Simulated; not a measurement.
# C2H5O2Si: comparison of dispersion corrections, by script

Aim: a comparison of dispersion corrections, for C2H5O2Si, run from a script. SMILES: [CH]=C[SiH](O)O.

All numbers are computed with an electronic-structure code, driven from Python. The levels of theory stand in the script.

## 1. The system

Bond lengths: C1–C2 1.238 Å, C2–Si3 1.783 Å, Si3–O4 1.678 Å, Si3–O5 1.688 Å, C1–H6 1.135 Å, C2–H7 1.084 Å, Si3–H8 1.455 Å, O4–H9 1.045 Å, O5–H10 0.985 Å. Angles: C1–C2–Si3 120.6°, C1–C2–H7 123.4°, Si3–C2–H7 116.0°, C2–C1–H6 176.3°, C2–Si3–O4 114.8°, C2–Si3–O5 112.0°, C2–Si3–H8 112.6°, O4–Si3–O5 103.1°, O4–Si3–H8 107.6°, O5–Si3–H8 106.0°, Si3–O4–H9 110.5°, Si3–O5–H10 112.1°.

No structure file is read: the coordinates are typed or built in the script.

## 2. The code

The input, disp_c2h5o2si.py:

```python
# -*- coding: utf-8 -*-
"""Size of D3 and D4 in C2H5O2Si."""

import dft as az

GEOMETRY = """
C    -1.84280    0.17620   -0.72340
C    -0.72570   -0.31460   -0.93030
Si    0.50000   -0.35960    0.36370
O     0.70090    1.08540    1.19300
O     2.04580   -0.67170   -0.23830
H    -2.85780    0.66660   -0.59370
H    -0.43480   -0.75920   -1.87500
H     0.23680   -1.39780    1.34840
H    -0.22730    1.48850    1.45470
H     2.68800    0.03500    0.00380
"""

system = az.Crystal.molecule()
for line in GEOMETRY.strip().splitlines():
    symbol, *xyz = line.split()
    system = system.atom(symbol, [float(v) for v in xyz])

model = (
    system.calculation()
    .basis(gaussian="def2-SVP")
    .spin("collinear", total=1)
)
for name in ["revpbe", "r2scan"]:
    for correction in ("d3bj", "d4"):
        rep = model.functional(name, dispersion=correction).run().report
        print(f"{name:8s} {correction:5s} total {rep['free_energy_ev']:.5f} eV, of which dispersion {1000 * rep['dispersion']['energy']['ev']:.2f} meV")
```

## 3. The input behind the calls

The package turns the script's settings into the engine's input (first run):

```yaml
crystal:
  periodic: [false, false, false]
  atoms:
    - { symbol: C, position_ang: [-1.8428, 0.1762, -0.7234] }
    - { symbol: C, position_ang: [-0.7257, -0.3146, -0.9303] }
    - { symbol: Si, position_ang: [0.5, -0.3596, 0.3637] }
    - { symbol: O, position_ang: [0.7009, 1.0854, 1.193] }
    - { symbol: O, position_ang: [2.0458, -0.6717, -0.2383] }
    - { symbol: H, position_ang: [-2.8578, 0.6666, -0.5937] }
    - { symbol: H, position_ang: [-0.4348, -0.7592, -1.875] }
    - { symbol: H, position_ang: [0.2368, -1.3978, 1.3484] }
    - { symbol: H, position_ang: [-0.2273, 1.4885, 1.4547] }
    - { symbol: H, position_ang: [2.688, 0.035, 0.0038] }
basis:
  gaussian:
    orbitals: def2-SVP
hamiltonian:
  xc: revpbe
  dispersion: d3bj
magnetization:
  spin_polarized: true
  initial_magnetization: 1.0
```

## 4. Running it

On the command line:

```
> python disp_c2h5o2si.py
```

What it wrote:

```text
revpbe   d3bj  total -14115.44656 eV, of which dispersion -505.14 meV
revpbe   d4    total -14115.56420 eV, of which dispersion -622.79 meV
DeckWarning: the engine holds no damping parameters fitted to this dispersion correction and functional, so the run takes those fitted to r2scan beside the three-body term, which d3bj leaves out (hamiltonian.dispersion, under Limitations)
r2scan   d3bj  total -14114.71533 eV, of which dispersion -56.85 meV
r2scan   d4    total -14114.70777 eV, of which dispersion -49.29 meV
```

(Warnings from the package without file and line.)

Wall time 18 s (1 thread of AMD EPYC 9R14 (Zen 4), shared host); peak memory 0.27 GiB.

## 5. What changed from run to run

The engine's inputs for the other runs:

Run 2, against run 1:

```diff
@@ -19 +19 @@
-  dispersion: d3bj
+  dispersion: d4
```

Run 3, against run 1:

```diff
@@ -18 +18 @@
-  xc: revpbe
+  xc: r2scan
```

Run 4, against run 1:

```diff
@@ -18,2 +18,2 @@
-  xc: revpbe
-  dispersion: d3bj
+  xc: r2scan
+  dispersion: d4
```

## 6. What each run gave

The 4 runs, in the order started:

```tsv
run	functional	dispersion	energy (eV)	<S²>	SCF cycles	CPU time (s)
1	revpbe	d3bj	-14115.4466	0.76	20	2.8
2	revpbe	d4	-14115.5642	0.76	20	2.8
3	r2scan	d3bj	-14114.7153	0.76	22	6
4	r2scan	d4	-14114.7078	0.76	22	6
```

Totals hang on method, basis and potentials, so only like runs compare.

## 7. Summary of results

```
         quantity                  value
dispersion energy  -622.79 to -49.29 meV
    runs compared                      4
```

In words: The dispersion term depends on the functional it is damped for, so it isn't a property of the molecule alone. All 4 runs converged, in 20 to 22 cycles. Caveats:
- The geometry is a force-field or estimated start, not a minimum of this method, and the basis set is short of its limit. D4 holds the three-body term, and d3bj doesn't.
- The species is open-shell (spin multiplicity 2).
- A dispersion term here runs with damping parameters fitted for another variant or functional.
